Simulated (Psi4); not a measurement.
**UPBE0/d-aug-cc-pVTZ (sweep point 10) run of [H2]+ (SMILES [H][H+])**

What is the vertical electron affinity of [H2]+ at UPBE0/d-aug-cc-pVTZ (sweep point 10)? 

The results are computed with Psi4 1.11.

## (1) The molecule

[H2]+: 2 atoms, total charge +1, spin state doublet. SMILES: `[H][H+]`. The shape is that of a GFN2-xTB optimisation.

## (2) The energy at UPBE0/d-aug-cc-pVTZ (sweep point 10)

calc.dat reads:

```
memory 1.6 GB

molecule {
  1 2
  H      0.00000000     0.00000000     0.00000000
  H      0.00000000     0.00000000     1.94057865
  units bohr
  symmetry c1
}

set globals {
  basis d-aug-cc-pVTZ
  reference uks
  puream true
  scf_type pk
  dft_radial_points 99
  dft_spherical_points 590
  maxiter 150
}

result, w = energy('pbe0', return_wfn=True)
```

Launch:

```
$ psi4 calc.dat calc.out -n 1
```

calc.out:

```text
[...]
  Running in c1 symmetry.
[...]
  Nuclear repulsion =    0.515310214301286
[...]
  Multiplicity = 2
[...]
  Nalpha       = 1
  Nbeta        = 0
[...]
    Number of basis functions: 64
[...]
   @UKS iter   1:    -0.59150050577699    3.45597e-01   1.92156e-03 DIIS/ADIIS
[...]
   @UKS iter   4:    -0.60813228809510   -1.22726e-08   1.31592e-07 DIIS
[...]
   @S^2 Observed:                7.500000000E-01
[...]
    Orbital Energies [Eh]
    ---------------------
    Alpha Occupied:
       1A     -0.944645
    Alpha Virtual:
       2A     -0.406750     3A     -0.189132     4A     -0.189132
       5A     -0.165643     6A     -0.093945     7A     -0.063633
       8A     -0.060603     9A     -0.060111    10A     -0.060111
      11A     -0.044116    12A     -0.044116    13A     -0.043925
      14A     -0.026412    15A     -0.026412    16A      0.006054
      17A      0.011526    18A      0.027054    19A      0.027054
      20A      0.063490    21A      0.067435    22A      0.067435
      23A      0.068617    24A      0.068617    25A      0.081639
[...]
  @UKS Final Energy:    -0.60813228809510
   => Energetics <=
    Nuclear Repulsion Energy =              0.5153102143012859
    One-Electron Energy =                  -1.1168555803915454
    Two-Electron Energy =                   0.2517912998885823
    DFT Exchange-Correlation Energy =      -0.2583782218934241
    Empirical Dispersion Energy =           0.0000000000000000
    VV10 Nonlocal Energy =                  0.0000000000000000
    Total Energy =                         -0.6081322880951012
[...]
 Multipole Moments:
 ------------------------------------------------------------------------------------
     Multipole            Electronic (a.u.)      Nuclear  (a.u.)        Total (a.u.)
 ------------------------------------------------------------------------------------
 L = 1.  Multiply by 2.5417464519 to convert [e a0] to [Debye]
 Dipole X            :         -0.0000000            0.0000000           -0.0000000
 Dipole Y            :         -0.0000000            0.0000000           -0.0000000
 Dipole Z            :          0.0000000            0.0000000            0.0000000
 Magnitude           :                                                    0.0000000
[...]
```

Run time: 3.3 s. Hardware: 1 thread of Intel Xeon Platinum 8488C (Sapphire Rapids), shared host; peak memory 0.45 GiB.

## (3) Singlet neutral H2 at the same level

h2.dat reads:

```
memory 1.6 GB

molecule mol {
  0 1
  H      0.00000000     0.00000000     0.00000000
  H      0.00000000     0.00000000     1.94057865
  units au
  symmetry c1
}

set basis d-aug-cc-pVTZ
set puream true
set scf_type pk
set dft_radial_points 99
set dft_spherical_points 590

energy_value = energy('pbe0')
print_variables()
```

Launch:

```
$ psi4 -n 1 h2.dat h2.out
```

h2.out:

```text
[...]
  Running in c1 symmetry.
[...]
  Nuclear repulsion =    0.515310214301286
[...]
  Multiplicity = 1
[...]
  Nalpha       = 1
  Nbeta        = 1
[...]
    Number of basis functions: 64
[...]
   @RKS iter   1:    -1.13591662236995   -1.98819e-01   6.99920e-04 ADIIS/DIIS
[...]
   @RKS iter   4:    -1.13746295399537   -1.35894e-08   3.16985e-08 DIIS
[...]
    Orbital Energies [Eh]
    ---------------------
    Doubly Occupied:
       1A     -0.391283
    Virtual:
       2A     -0.006536     3A      0.005601     4A      0.016705
       5A      0.036049     6A      0.036049     7A      0.046779
       8A      0.069849     9A      0.069849    10A      0.071179
      11A      0.079132    12A      0.145843    13A      0.158572
      14A      0.158572    15A      0.181707    16A      0.181707
      17A      0.188506    18A      0.195100    19A      0.195100
      20A      0.227050    21A      0.227050    22A      0.232323
      23A      0.232323    24A      0.242281    25A      0.320810
[...]
  @RKS Final Energy:    -1.13746295399537
   => Energetics <=
    Nuclear Repulsion Energy =              0.5153102143012859
    One-Electron Energy =                  -2.1863977537681265
    Two-Electron Energy =                   1.0054884689373589
    DFT Exchange-Correlation Energy =      -0.4718638834658837
    Empirical Dispersion Energy =           0.0000000000000000
    VV10 Nonlocal Energy =                  0.0000000000000000
    Total Energy =                         -1.1374629539953653
[...]
 Multipole Moments:
 ------------------------------------------------------------------------------------
     Multipole            Electronic (a.u.)      Nuclear  (a.u.)        Total (a.u.)
 ------------------------------------------------------------------------------------
 L = 1.  Multiply by 2.5417464519 to convert [e a0] to [Debye]
 Dipole X            :         -0.0000000            0.0000000           -0.0000000
 Dipole Y            :          0.0000000            0.0000000            0.0000000
 Dipole Z            :         -0.0000000            0.0000000           -0.0000000
 Magnitude           :                                                    0.0000000
[...]
```

Wall time 2.6 s (1 thread of Intel Xeon Platinum 8488C (Sapphire Rapids), shared host); peak memory 0.45 GiB.

## (4) Summary of results

Level: UPBE0/d-aug-cc-pVTZ (sweep point 10).

| quantity | value |
| --- | --- |
| doublet [H2]+: total energy | -0.60813 Eh |
| doublet [H2]+: HOMO energy (highest over α and β) | -25.71 eV |
| doublet [H2]+: ⟨S²⟩ | 0.750 |
| singlet neutral H2: total energy | -1.13746 Eh |
| singlet neutral H2: dipole moment | 0.00 D |
| singlet neutral H2: HOMO energy | -10.65 eV |
| singlet neutral H2: LUMO energy | -0.18 eV |
| singlet neutral H2: HOMO–LUMO gap | 10.47 eV |
| vertical electron affinity (to the singlet neutral) | 14.404 eV |

What this shows: At fixed nuclei the extra electron is bound by 14.40 eV (332 kcal/mol).
